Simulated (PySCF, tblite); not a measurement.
# C₂H₆MgO₂: changes of charge, part 2 of 3

tblite 0.8.0 and PySCF 2.14.0. Atoms count from 0.

## Step 7: Optimising the geometry with GFN2-xTB

This step treats C₂H₆MgO₂+ (doublet).

What the job is given:

```
{"job": {"kind": "relax", "xc": "GFN2-xTB", "basis": "xTB"}, "charge": 1, "multiplicity": 2}
Mg     0.004300     0.004300    -0.010100
O     -0.019100    -0.938200     1.472900
C      0.033500    -1.671200     2.684900
H     -0.971000    -2.131900     2.881800
H      0.257200    -1.021200     3.572900
H      0.766800    -2.484400     2.654600
O     -0.004600     0.961900    -1.524000
C     -0.015400     1.672500    -2.699200
H     -1.059800     1.884800    -3.042700
H      0.454500     1.098900    -3.532600
H      0.497900     2.640200    -2.628000
```

Output:

```text
step      E/eV     max force
  0    -421.99288    1.244
  1    -422.03423    0.433
  2    -422.05216    0.454
  3    -422.06865    0.734
  4    -422.11754    1.168
  5    -422.16837    1.131
  6    -422.21746    0.561
  7    -422.23652    0.358
  8    -422.24653    0.313
  9    -422.25886    0.407
 10    -422.27839    0.493
 11    -422.30403    0.608
 12    -422.33391    0.577
 13    -422.36187    0.377
 14    -422.38020    0.482
 15    -422.39602    0.427
 16    -422.40965    0.242
 17    -422.41424    0.147
 18    -422.41570    0.103
 19    -422.41645    0.092
 20    -422.41719    0.067
 21    -422.41772    0.073
 22    -422.41798    0.048
 23    -422.41806    0.019
 24    -422.41810    0.016
 25    -422.41813    0.015
 26    -422.41816    0.018
 27    -422.41820    0.020
 28    -422.41826    0.019
 29    -422.41832    0.022
 30    -422.41840    0.027
 31    -422.41851    0.033
 32    -422.41870    0.042
 33    -422.41901    0.056
 34    -422.41944    0.057
 35    -422.41989    0.067
 36    -422.42037    0.079
 37    -422.42092    0.072
 38    -422.42151    0.077
 39    -422.42210    0.065
 40    -422.42252    0.056
 41    -422.42273    0.036
 42    -422.42282    0.054
 43    -422.42301    0.042
 44    -422.42317    0.033
 45    -422.42344    0.035
 46    -422.42365    0.031
 47    -422.42379    0.031
 48    -422.42395    0.035
 49    -422.42410    0.038
 50    -422.42436    0.053
 51    -422.42460    0.085
 52    -422.42506    0.072
 53    -422.42550    0.075
 54    -422.42588    0.062
 55    -422.42641    0.069
 56    -422.42695    0.072
 57    -422.42730    0.054
 58    -422.42746    0.054
 59    -422.42771    0.032
 60    -422.42785    0.030
 61    -422.42801    0.029
 62    -422.42815    0.029
 63    -422.42827    0.028
 64    -422.42837    0.027
 65    -422.42848    0.026
 66    -422.42862    0.029
 67    -422.42877    0.033
 68    -422.42886    0.026
 69    -422.42890    0.017
 70    -422.42893    0.017
 71    -422.42895    0.015
 72    -422.42901    0.017
 73    -422.42905    0.015
 74    -422.42911    0.023
 75    -422.42917    0.022
 76    -422.42924    0.024
 77    -422.42937    0.038
 78    -422.42959    0.041
 79    -422.42994    0.056
 80    -422.43031    0.081
 81    -422.43067    0.079
 82    -422.43121    0.080
 83    -422.43178    0.052
 84    -422.43246    0.044
 85    -422.43302    0.084
 86    -422.43342    0.087
 87    -422.43388    0.067
 88    -422.43494    0.072
 89    -422.43631    0.087
 90    -422.43824    0.111
 91    -422.44040    0.121
 92    -422.44375    0.203
 93    -422.44513    0.288
 94    -422.45116    0.173
 95    -422.45534    0.168
 96    -422.45998    0.206
 97    -422.46220    0.182
 98    -422.46516    0.151
 99    -422.46926    0.189
100    -422.47377    0.195
101    -422.47887    0.224
102    -422.48003    0.259
103    -422.47916    0.366
104    -422.48269    0.161
105    -422.48373    0.071
106    -422.48444    0.099
107    -422.48498    0.133
108    -422.48545    0.055
109    -422.48570    0.038
110    -422.48581    0.041
111    -422.48587    0.027
112    -422.48591    0.014
113    -422.48593    0.014
114    -422.48594    0.012
115    -422.48596    0.013
116    -422.48598    0.017
117    -422.48600    0.010
```

The steps of the relaxation: (not every step is listed)

```
step  energy from step 0 (eV)  largest force (eV/Å)
   0                   0.0000                1.2440
   1                  -0.0413                0.4335
   2                  -0.0593                0.4543
   3                  -0.0758                0.7340
   4                  -0.1247                1.1685
   5                  -0.1755                1.1308
   6                  -0.2246                0.5610
   7                  -0.2436                0.3582
   8                  -0.2536                0.3133
  18                  -0.4228                0.1031
  28                  -0.4254                0.0192
  38                  -0.4286                0.0765
  48                  -0.4311                0.0352
  58                  -0.4346                0.0545
  68                  -0.4360                0.0257
  78                  -0.4367                0.0406
  88                  -0.4421                0.0719
  98                  -0.4723                0.1510
 108                  -0.4926                0.0545
 112                  -0.4930                0.0145
 113                  -0.4930                0.0145
 114                  -0.4931                0.0122
 115                  -0.4931                0.0134
 116                  -0.4931                0.0174
 117                  -0.4931                0.0098
```

Close pairs (by a distance rule), those that changed most:

```csv
bond,before (Å),after (Å),change (Å)
O1–C2,1.417,1.355,-0.063
Mg0–O6,1.791,1.765,-0.027
C2–H4,1.123,1.100,-0.023
C7–H8,1.120,1.100,-0.019
O6–C7,1.373,1.355,-0.018
C7–H10,1.098,1.115,+0.017
C7–H9,1.116,1.105,-0.011
C2–H5,1.095,1.105,+0.010
```

The final coordinates are the input of the step that follows.

## Step 8: Harmonic vibrations with GFN2-xTB

What the job is given:

```
{"job": {"kind": "ir", "xc": "GFN2-xTB", "basis": "xTB"}, "charge": 1, "multiplicity": 2}
Mg     0.701174    -0.917776    -0.588218
O     -0.041136    -1.527726     0.892508
C     -0.110423    -1.245532     2.215784
H     -0.803933    -2.010346     2.634917
H     -0.529838    -0.253959     2.441043
H      0.844633    -1.420866     2.743727
O      0.738263     0.614405    -1.462905
C     -0.081405     1.479288    -2.107829
H     -0.897266     1.874780    -1.484268
H     -0.447704     1.083710    -3.071941
H      0.571850     2.339675    -2.382484
```

Output:

```text
mode    cm-1     km/mol
  1      29.1      5.57
  2      45.1      0.33
  3      48.8      5.26
  4     144.6     23.95
  5     150.1     34.27
  6     218.4    104.50
  7     235.8     52.13
  8     370.2      0.74
  9     561.8     18.93
 10     881.2    151.71
 11     956.7    130.87
 12    1026.0    636.46
 13    1051.9    124.42
 14    1094.8    664.42
 15    1161.8     63.63
 16    1164.3     66.35
 17    1177.0      0.85
 18    1288.6    334.44
 19    1303.2     18.68
 20    1388.2     35.62
 21    1398.2     11.29
 22    2695.9    225.22
 23    2701.1     50.37
 24    2803.1    192.30
 25    2812.1     59.21
 26    2865.6     25.48
 27    2872.3     14.93
ZPE 194.070  H(298)-E 218.963  G(298)-E 106.370 kJ/mol  S 377.64 J/(mol K)
```

The strongest bands and the atoms that carry them (share of the mass-weighted mode):

```
cm⁻¹  km/mol                                atoms
 881   151.7  H10 21 %, H3 20 %, H8 12 %, H4 12 %
 957   130.9  H3 21 %, H10 20 %, H8 11 %, C2 11 %
1026   636.5                    H10 32 %, C7 16 %
1052   124.4  H3 31 %, H10 16 %, C2 15 %, H4 11 %
1095   664.4   C7 22 %, C2 21 %, O6 18 %, O1 16 %
1289   334.4  H5 21 %, H9 17 %, H3 17 %, H10 14 %
2696   225.2                    H10 79 %, H3 11 %
2803   192.3                              H5 83 %
```

## Step 9: Geometry optimisation at BP86-D3(BJ)/def2-SVP

This step treats C2H6MgO2+ (doublet).

The job, as its differences from that of step 8:

```diff
@@ -1,2 +1,2 @@
-{"job": {"kind": "ir", "xc": "GFN2-xTB", "basis": "xTB"}, "charge": 1, "multiplicity": 2}
+{"job": {"xc": "BP86", "basis": "def2-SVP", "d3": "d3bj", "grid": 1, "kind": "geom"}, "charge": 1, "multiplicity": 2}
 Mg     0.701174    -0.917776    -0.588218
```

Output:

```text
step   0  E = -429.85251640  max force = 0.025555
step   1  E = -429.86254991  max force = 0.020968
step   2  E = -429.86873965  max force = 0.010600
step   3  E = -429.87169672  max force = 0.004801
step   4  E = -429.87351800  max force = 0.005756
step   5  E = -429.87591699  max force = 0.003042
step   6  E = -429.87635394  max force = 0.001713
step   7  E = -429.87648871  max force = 0.002726
step   8  E = -429.87650868  max force = 0.001020
step   9  E = -429.87651792  max force = 0.000813
step  10  E = -429.87652219  max force = 0.000777
step  11  E = -429.87653142  max force = 0.001690
step  12  E = -429.87654925  max force = 0.002050
step  13  E = -429.87656901  max force = 0.002680
step  14  E = -429.87662064  max force = 0.001983
step  15  E = -429.87668118  max force = 0.001570
step  16  E = -429.87671579  max force = 0.001729
step  17  E = -429.87672798  max force = 0.001435
step  18  E = -429.87672245  max force = 0.001332
step  19  E = -429.87674470  max force = 0.000781
step  20  E = -429.87675519  max force = 0.000331
optimisation converged
```

It took 2.5 min on 1 thread of Arm Neoverse V2, shared host; peak memory 0.34 GiB.

Relaxation path:

```
step  energy from step 0 (eV)  largest force component (eV/Å)
   0                   0.0000                          1.3141
   1                  -0.2730                          1.0782
   2                  -0.4415                          0.5451
   3                  -0.5219                          0.2469
   4                  -0.5715                          0.2960
   5                  -0.6368                          0.1564
   6                  -0.6487                          0.0881
   7                  -0.6523                          0.1402
   8                  -0.6529                          0.0525
   9                  -0.6531                          0.0418
  10                  -0.6532                          0.0400
  11                  -0.6535                          0.0869
  12                  -0.6540                          0.1054
  13                  -0.6545                          0.1378
  14                  -0.6559                          0.1020
  15                  -0.6576                          0.0807
  16                  -0.6585                          0.0889
  17                  -0.6588                          0.0738
  18                  -0.6587                          0.0685
  19                  -0.6593                          0.0402
  20                  -0.6596                          0.0170
```

Distances of close pairs at the start and the end, largest changes first:

| bond | before (Å) | after (Å) | change (Å) |
| --- | --- | --- | --- |
| Mg0–O6 | 1.765 | 1.825 | +0.061 |
| Mg0–O1 | 1.765 | 1.825 | +0.060 |
| C2–H4 | 1.100 | 1.125 | +0.025 |
| C7–H8 | 1.100 | 1.125 | +0.025 |
| C7–H9 | 1.105 | 1.124 | +0.020 |
| O6–C7 | 1.355 | 1.374 | +0.019 |
| O1–C2 | 1.355 | 1.373 | +0.019 |
| C2–H3 | 1.114 | 1.124 | +0.010 |

The next job starts from the end point, and lists it.

| at the end point | value |
| --- | --- |
| point group (found at 0.08 Å tolerance) | C2v |
| rotational constants (GHz, main isotopes) | 72.242, 1.169, 1.167 |
| ⟨S²⟩ | 0.753 |

## Step 10: Single point (C₂H₆MgO₂): r2SCAN-D3(BJ)/ma-def2-SVP

Geometry: BP86-D3(BJ)/def2-SVP, that of another charge or spin state.

What the job is given:

```
{"job": {"kind": "sp", "xc": "r2SCAN", "basis": "ma-def2-SVP", "d3": "d3bj", "grid": 3}, "charge": 0, "multiplicity": 1}
Mg    -0.100649    -0.024571    -0.030384
O     -0.101517    -1.011737     1.504593
C      0.066611    -1.730201     2.663002
H     -0.350634    -2.767152     2.540321
H     -0.580169    -1.305309     3.479427
H      1.122554    -1.780426     3.002918
O     -0.127725     0.977898    -1.555488
C      0.012481     1.744965    -2.686297
H     -0.639970     2.658728    -2.616702
H     -0.418827     1.208650    -3.575446
H      1.062334     2.043160    -2.890632
```

Output:

```text
coarse grid: 41784 points
cycle   1  E = -429.7358840247  dE =  2.896e-01  |g| = 1.150e+00  |ddm| = 3.743e+00
cycle   2  E = -428.0030447133  dE =  1.733e+00  |g| = 2.945e+00  |ddm| = 3.143e+00
cycle   3  E = -430.0084388314  dE = -2.005e+00  |g| = 1.250e-01  |ddm| = 2.475e+00
cycle   4  E = -430.0126973137  dE = -4.258e-03  |g| = 3.030e-02  |ddm| = 2.107e-01
cycle   5  E = -430.0128559640  dE = -1.587e-04  |g| = 1.190e-02  |ddm| = 5.883e-02
cycle   6  E = -430.0128867462  dE = -3.078e-05  |g| = 5.058e-03  |ddm| = 1.553e-02
cycle   7  E = -430.0128910669  dE = -4.321e-06  |g| = 1.729e-03  |ddm| = 5.272e-03
final grid: 133832 points
cycle   8  E = -430.0129028636  dE =  3.812e-06  |g| = 5.333e-03  |ddm| = 8.881e-03
cycle   9  E = -430.0128820963  dE =  2.077e-05  |g| = 1.158e-02  |ddm| = 1.161e-02
cycle  10  E = -430.0129084237  dE = -2.633e-05  |g| = 1.599e-04  |ddm| = 8.032e-03
cycle  11  E = -430.0129084286  dE = -4.929e-09  |g| = 6.514e-05  |ddm| = 1.980e-04
converged SCF energy = -430.0129084286
```

Run time: 9 s. Hardware: 1 thread of Arm Neoverse V2, shared host; peak memory 0.46 GiB.

## Step 11: Single point (C₂H₆MgO₂+ (doublet)): r2SCAN-D3(BJ)/ma-def2-SVP

Geometry: BP86-D3(BJ)/def2-SVP.

The job, as its differences from that of step 10:

```diff
@@ -1,2 +1,2 @@
-{"job": {"kind": "sp", "xc": "r2SCAN", "basis": "ma-def2-SVP", "d3": "d3bj", "grid": 3}, "charge": 0, "multiplicity": 1}
+{"job": {"kind": "sp", "xc": "r2SCAN", "basis": "ma-def2-SVP", "d3": "d3bj", "grid": 3}, "charge": 1, "multiplicity": 2}
 Mg    -0.100649    -0.024571    -0.030384
```

Output:

```text
final grid: 133832 points
cycle   1  E = -429.7077359664  dE =  8.066e-06  |g| = 3.165e-03  |ddm| = 4.792e-03
cycle   2  E = -429.6874215859  dE =  2.031e-02  |g| = 1.545e-01  |ddm| = 2.486e-01
cycle   3  E = -429.7077322097  dE = -2.031e-02  |g| = 3.849e-03  |ddm| = 2.496e-01
cycle   4  E = -429.7077386200  dE = -6.410e-06  |g| = 2.628e-03  |ddm| = 1.869e-03
cycle   5  E = -429.7077435731  dE = -4.953e-06  |g| = 7.435e-04  |ddm| = 4.963e-03
cycle   6  E = -429.7077438068  dE = -2.337e-07  |g| = 5.202e-04  |ddm| = 1.942e-03
cycle   7  E = -429.7077440342  dE = -2.274e-07  |g| = 2.889e-05  |ddm| = 8.469e-04
cycle   8  E = -429.7077440338  dE =  3.712e-10  |g| = 3.729e-05  |ddm| = 2.111e-05
converged SCF energy = -429.7077440338
```

Wall time 2.9 min (1 thread of Arm Neoverse V2, shared host); peak memory 0.48 GiB.

## Step 12: Single point (C2H6MgO2): r2SCAN-D3(BJ)/ma-def2-SVP in tetrahydrofuran

Geometry: BP86-D3(BJ)/def2-SVP.

What the job is given:

```
{"job": {"kind": "sp", "xc": "r2SCAN", "basis": "ma-def2-SVP", "d3": "d3bj", "grid": 3, "solvent": "tetrahydrofuran"}, "charge": 0, "multiplicity": 1}
Mg    -0.011967     0.010402    -0.004819
O     -0.008365    -0.946826     1.495895
C      0.016053    -1.663601     2.681700
H     -0.968554    -2.146553     2.902355
H      0.260455    -1.017338     3.561517
H      0.777773    -2.482676     2.663367
O     -0.005048     0.956060    -1.512985
C     -0.026803     1.663524    -2.704238
H     -1.068850     1.891629    -3.041514
H      0.463822     1.101559    -3.537910
H      0.504852     2.644134    -2.621107
```

Output:

```text
final grid: 133832 points
cycle   1  E = -430.0299481186  dE = -6.108e-04  |g| = 3.234e-02  |ddm| = 1.848e-01
cycle   2  E = -430.0295574604  dE =  3.907e-04  |g| = 5.384e-02  |ddm| = 1.060e-01
cycle   3  E = -430.0301670727  dE = -6.096e-04  |g| = 8.082e-03  |ddm| = 4.628e-02
cycle   4  E = -430.0301792652  dE = -1.219e-05  |g| = 1.559e-03  |ddm| = 8.716e-03
cycle   5  E = -430.0301798821  dE = -6.169e-07  |g| = 1.960e-04  |ddm| = 1.994e-03
cycle   6  E = -430.0301798902  dE = -8.109e-09  |g| = 1.655e-05  |ddm| = 3.480e-04
converged SCF energy = -430.0301798902
```

Run time: 6.8 s. Hardware: 1 thread of Arm Neoverse V2, shared host; peak memory 0.59 GiB.

[end of part 2 of 3]
